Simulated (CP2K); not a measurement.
# PM3 run of C4H7NSi (SMILES CC1[SiH2]C1C#N)

Aim: the vertical electron affinity of C4H7NSi at PM3, from 2 runs. 

Program for the calculation: CP2K 2026.2.

1 further run of the same task is left out (set aside as unsound or not needed).

### 1 The molecule

C4H7NSi has 13 atoms, charge 0, and is taken as a singlet. SMILES: `CC1[SiH2]C1C#N`. Geometry: a rough force-field guess.

Bond lengths: C1–C2 1.469 Å, C2–Si3 1.854 Å, C2–C4 1.527 Å, Si3–C4 1.788 Å, C4–C5 1.383 Å, C5–N6 1.175 Å, C1–H7 1.141 Å, C1–H8 1.079 Å, C1–H9 1.084 Å, C2–H10 1.107 Å, Si3–H11 1.472 Å, Si3–H12 1.542 Å, C4–H13 1.165 Å. Some angles: C1–C2–Si3 116.5°, C1–C2–C4 124.1°, Si3–C2–C4 63.0°, C2–Si3–C4 49.6°, C2–C4–Si3 67.5°, C2–C4–C5 122.6°, Si3–C4–C5 118.4°, C4–C5–N6 178.0°, C1–C2–H10 111.9°, Si3–C2–H10 114.5°.

### 2 Energy and gradient at PM3

Contents of molecule.pdb:

```
HETATM    1 C    MOL A   1      -1.392  -0.670   0.736  1.00  0.00           C
HETATM    2 C    MOL A   1      -0.175   0.119   0.503  1.00  0.00           C
HETATM    3 Si   MOL A   1       1.251  -0.771  -0.279  1.00  0.00          SI
HETATM    4 C    MOL A   1       0.279   0.608  -0.871  1.00  0.00           C
HETATM    5 C    MOL A   1       0.908   1.825  -1.058  1.00  0.00           C
HETATM    6 N    MOL A   1       1.476   2.844  -1.200  1.00  0.00           N
HETATM    7 H    MOL A   1      -2.232   0.084   0.904  1.00  0.00           H
HETATM    8 H    MOL A   1      -1.685  -1.233  -0.137  1.00  0.00           H
HETATM    9 H    MOL A   1      -1.358  -1.251   1.650  1.00  0.00           H
HETATM   10 H    MOL A   1       0.094   0.732   1.385  1.00  0.00           H
HETATM   11 H    MOL A   1       0.866  -2.170  -0.524  1.00  0.00           H
HETATM   12 H    MOL A   1       2.479  -0.497   0.613  1.00  0.00           H
HETATM   13 H    MOL A   1      -0.489   0.346  -1.707  1.00  0.00           H
END
```

Contents of job.inp:

```
&FORCE_EVAL
  METHOD QS
  &DFT
    &QS
      METHOD PM3
      EPS_DEFAULT 1.0E-10
      &SE
        &COULOMB
          CUTOFF [angstrom] 50
          RC_RANGE [angstrom] 0
        &END COULOMB
        &EXCHANGE
          CUTOFF [angstrom] 50
          RC_RANGE [angstrom] 0
        &END EXCHANGE
      &END SE
    &END QS
    ! no periodic images
    &POISSON
      PERIODIC NONE
      POISSON_SOLVER ANALYTIC
    &END POISSON
    ! SCF settings
    &SCF
      SCF_GUESS ATOMIC
      EPS_SCF 1.0E-06
      MAX_SCF 150
      &DIAGONALIZATION
        ALGORITHM STANDARD
      &END DIAGONALIZATION
      &MIXING
        METHOD DIRECT_P_MIXING
        ALPHA 0.4
      &END MIXING
    &END SCF
    &PRINT
      &MOMENTS
        PERIODIC F
        REFERENCE COM
        MAX_MOMENT 1
      &END MOMENTS
      &MO ON
        ENERGIES T
        OCCUPATION_NUMBERS T
        NDIGITS 6
        &EACH
          QS_SCF 0
        &END EACH
        ADD_LAST NUMERIC
      &END MO
      &HIRSHFELD OFF
      &END HIRSHFELD
    &END PRINT
  &END DFT
  &SUBSYS
    &CELL
      ABC 20.7 21 19.4
      PERIODIC NONE
    &END CELL
    &TOPOLOGY
      COORD_FILE_NAME molecule.pdb
      COORD_FILE_FORMAT PDB
      CONN_FILE_FORMAT OFF
      &CENTER_COORDINATES
      &END CENTER_COORDINATES
    &END TOPOLOGY
  &END SUBSYS
  ! extra output
  &PRINT
    &FORCES ON
    &END FORCES
  &END PRINT
&END FORCE_EVAL
&GLOBAL
  PROJECT_NAME job
  RUN_TYPE ENERGY_FORCE
  PRINT_LEVEL MEDIUM
&END GLOBAL
```

Started as:

```console
$ OMP_NUM_THREADS=1 cp2k.psmp -i job.inp > job.out 2>&1
```

What it wrote:

```text
CP2K| version string:                                       CP2K version 2026.2
[...]
 GLOBAL| Method name                                                        CP2K
[...]
 GLOBAL| Run type                                                   ENERGY_FORCE
[...]
                             - Atoms:                                         13
[...]
                             - Spherical basis functions:                     31
[...]
 Number of electrons:                                                         32
[...]
     1 P_Mix/Diag. 0.40E+00    0.0     0.92920384       -21.1897836030 -2.12E+01
[...]
    18 DIIS/Diag.  0.80E-07    0.0     0.00000016       -29.9201100425 -1.49E-12
  *** SCF run converged in    18 steps ***
  Core-core repulsion energy [eV]:                           2353.38344464745160
  Core Hamiltonian energy [eV]:                             -1223.04747372791553
  Two-electron integral energy [eV]:                        -3889.00714063022951
  Electronic energy [eV]:                                   -3167.55104404303029
  Total energy [eV]:                                         -814.16759939557892
  Atomic reference energy [eV]:                               816.89274218278331
  Heat of formation [kcal/mol]:                                62.84329057214452
[...]
 SE_DIPOLE| Moment [Debye]          1.36638955       3.35062225      -0.53106393
 SE_DIPOLE| Derivative [a.u.]       0.00000000       0.00000000       0.00000000
 ENERGY| Total FORCE_EVAL ( QS ) energy [hartree]            -29.920110042452450
 FORCES| Atomic forces [hartree/bohr]
 FORCES|   Atom     x               y               z               |f|
 FORCES|      1 -3.67808296E-02  4.42674747E-02 -2.74096542E-03   5.76190215E-02
 FORCES|      2  3.54537543E-02  9.68447996E-04  7.95503763E-03   3.63481665E-02
 FORCES|      3  1.93052925E-02 -1.32051966E-02  3.23326675E-02   3.99058007E-02
 FORCES|      4 -5.30844930E-02 -4.41846444E-02 -2.15642812E-02   7.23551271E-02
 FORCES|      5  2.79421494E-02  6.48635948E-02 -2.20409323E-03   7.06605100E-02
 FORCES|      6 -1.57081643E-02 -2.60368719E-02  2.14128608E-03   3.04836059E-02
 FORCES|      7  9.99285860E-03 -1.63526135E-02 -2.62645426E-03   1.93433051E-02
 FORCES|      8 -1.88067691E-03 -1.23120842E-02 -5.01495178E-03   1.34266193E-02
 FORCES|      9  4.06455019E-03 -8.89636437E-03  2.33595272E-03   1.00559705E-02
 FORCES|     10 -5.29305048E-03  6.68085063E-03 -4.77947208E-03   9.77207767E-03
 FORCES|     11  5.47480602E-03 -3.00871726E-03 -7.84776377E-03   1.00306170E-02
 FORCES|     12 -6.07279475E-03 -4.90228679E-03 -1.55871303E-02   1.74318640E-02
 FORCES|     13  1.65865981E-02  1.21184108E-02  1.76001681E-02   2.70506383E-02
[...]
```

Run time: 1.6 s. Hardware: 1 thread of Intel Xeon Platinum 8259CL at 2.50GHz (Skylake/Cascade Lake), shared host; peak memory 0.18 GiB.

### 3 The doublet anion

molecule.pdb is that of step 2.

Contents of job.inp:

```
&GLOBAL
 PROJECT job
 RUN_TYPE ENERGY_FORCE
 PRINT_LEVEL MEDIUM
&END GLOBAL

&FORCE_EVAL
 METHOD Quickstep
 &DFT
  CHARGE -1
  MULTIPLICITY 2
  UKS T
  ! Quickstep
  &QS
   METHOD PM3
   EPS_DEFAULT 1.0E-10
   &SE
    &COULOMB
     CUTOFF [angstrom] 50
     RC_RANGE [angstrom] 0
    &END COULOMB
    &EXCHANGE
     CUTOFF [angstrom] 50
     RC_RANGE [angstrom] 0
    &END EXCHANGE
   &END SE
  &END QS
  &POISSON
   PERIODIC NONE
   POISSON_SOLVER ANALYTIC
  &END POISSON
  &SCF
   SCF_GUESS ATOMIC
   EPS_SCF 1.0E-06
   MAX_SCF 80
   ADDED_MOS 4
   &DIAGONALIZATION
    ALGORITHM STANDARD
   &END DIAGONALIZATION
   &MIXING
    METHOD DIRECT_P_MIXING
    ALPHA 0.4
   &END MIXING
  &END SCF
  ! extra output
  &PRINT
   &MOMENTS
    PERIODIC F
    REFERENCE COM
    MAX_MOMENT 1
   &END MOMENTS
   &MO ON
    ENERGIES T
    OCCUPATION_NUMBERS T
    NDIGITS 6
    &EACH
     QS_SCF 0
    &END EACH
    ADD_LAST NUMERIC
   &END MO
   &HIRSHFELD OFF
   &END HIRSHFELD
  &END PRINT
 &END DFT
 &SUBSYS
  &CELL
   ABC 20.7 21 19.4
   PERIODIC NONE
  &END CELL
  &TOPOLOGY
   COORD_FILE_NAME molecule.pdb
   COORD_FILE_FORMAT PDB
   CONN_FILE_FORMAT OFF
   &CENTER_COORDINATES
   &END CENTER_COORDINATES
  &END TOPOLOGY
 &END SUBSYS
 ! extra output
 &PRINT
  &FORCES ON
  &END FORCES
 &END PRINT
&END FORCE_EVAL
```

Started as:

```console
$ OMP_NUM_THREADS=1 cp2k.psmp job.inp > job.out
```

What it wrote:

```text
CP2K| version string:                                       CP2K version 2026.2
[...]
 GLOBAL| Method name                                                        CP2K
[...]
 GLOBAL| Run type                                                   ENERGY_FORCE
[...]
                             - Atoms:                                         13
[...]
                             - Spherical basis functions:                     31
[...]
 Number of electrons:                                                         17
[...]
     1 P_Mix/Diag. 0.40E+00    0.0     0.45020113       -21.3698516777 -2.14E+01
[...]
    32 DIIS/Diag.  0.17E-06    0.0     0.00000068       -29.9625770468  3.55E-12
  *** SCF run converged in    32 steps ***
  Core-core repulsion energy [eV]:                           2353.38344464745160
  Core Hamiltonian energy [eV]:                             -1246.41132600132005
  Two-electron integral energy [eV]:                        -3844.59060799620102
  Electronic energy [eV]:                                   -3168.70662999942033
  Total energy [eV]:                                         -815.32318535196885
  Atomic reference energy [eV]:                               816.89274218278331
  Heat of formation [kcal/mol]:                                36.19484323959143
[...]
 SE_DIPOLE| Moment [Debye]          4.42608933       1.47403500      -2.41608426
 SE_DIPOLE| Derivative [a.u.]       0.00000000       0.00000000       0.00000000
 ENERGY| Total FORCE_EVAL ( QS ) energy [hartree]            -29.962577046796568
 FORCES| Atomic forces [hartree/bohr]
 FORCES|   Atom     x               y               z               |f|
 FORCES|      1 -3.37453659E-02  4.40404559E-02 -2.92987427E-03   5.55598384E-02
 FORCES|      2  3.55055654E-02  3.70698540E-03  3.36267186E-03   3.58565821E-02
 FORCES|      3  3.45163044E-02 -1.51975605E-02  8.94918928E-03   3.87611803E-02
 FORCES|      4 -6.73340963E-02 -1.36044745E-02 -1.86431015E-02   7.11795440E-02
 FORCES|      5  1.21471979E-02  3.31522298E-02  3.37528520E-03   3.54685397E-02
 FORCES|      6 -5.59693535E-03 -9.13988636E-03 -7.40009331E-04   1.07429429E-02
 FORCES|      7  8.78757244E-03 -1.61626381E-02 -2.24257690E-03   1.85332526E-02
 FORCES|      8 -1.50174295E-03 -1.21424793E-02 -4.82681199E-03   1.31526860E-02
 FORCES|      9  3.48552324E-03 -9.18095466E-03  2.25731520E-03   1.00764216E-02
 FORCES|     10 -4.38393138E-03  5.41555277E-03 -5.35308459E-03   8.78649992E-03
 FORCES|     11  3.12265009E-03 -1.12355440E-02  3.00799570E-03   1.20431072E-02
 FORCES|     12 -5.94042682E-03 -9.26116680E-03 -4.77611296E-03   1.19945461E-02
 FORCES|     13  2.09376853E-02  9.60948037E-03  1.85591143E-02   2.95832639E-02
[...]
```

Run time: 1.4 s. Hardware: 1 thread of Intel Xeon Platinum 8259CL at 2.50GHz (Skylake/Cascade Lake), shared host; peak memory 0.18 GiB.

### 4 Outcome

Level: PM3.

| quantity | value |
| --- | --- |
| singlet C4H7NSi: total energy | -29.92011 Eh |
| singlet C4H7NSi: dipole moment | 3.66 D |
| singlet C4H7NSi: HOMO energy | -9.21 eV |
| singlet C4H7NSi: heat of formation at this unrelaxed shape | 62.8 kcal/mol |
| singlet C4H7NSi: largest force on an atom | 3.721 eV/Å |
| doublet anion: total energy | -29.96258 Eh |
| doublet anion: HOMO energy (highest over α and β) | -1.50 eV |
| doublet anion: LUMO energy (lowest over α and β) | 4.98 eV |
| doublet anion: heat of formation at this unrelaxed shape | 36.2 kcal/mol |
| doublet anion: largest force on an atom | 3.660 eV/Å |
| vertical electron affinity (to the doublet anion) | 1.156 eV |

At fixed nuclei the extra electron is bound by 1.16 eV (111 kJ/mol). The largest force (singlet C4H7NSi) is 3.72 eV/Å: the shape isn't a stationary point for this species at this level. A minimal valence basis can't be trusted even for the sign of an electron affinity.
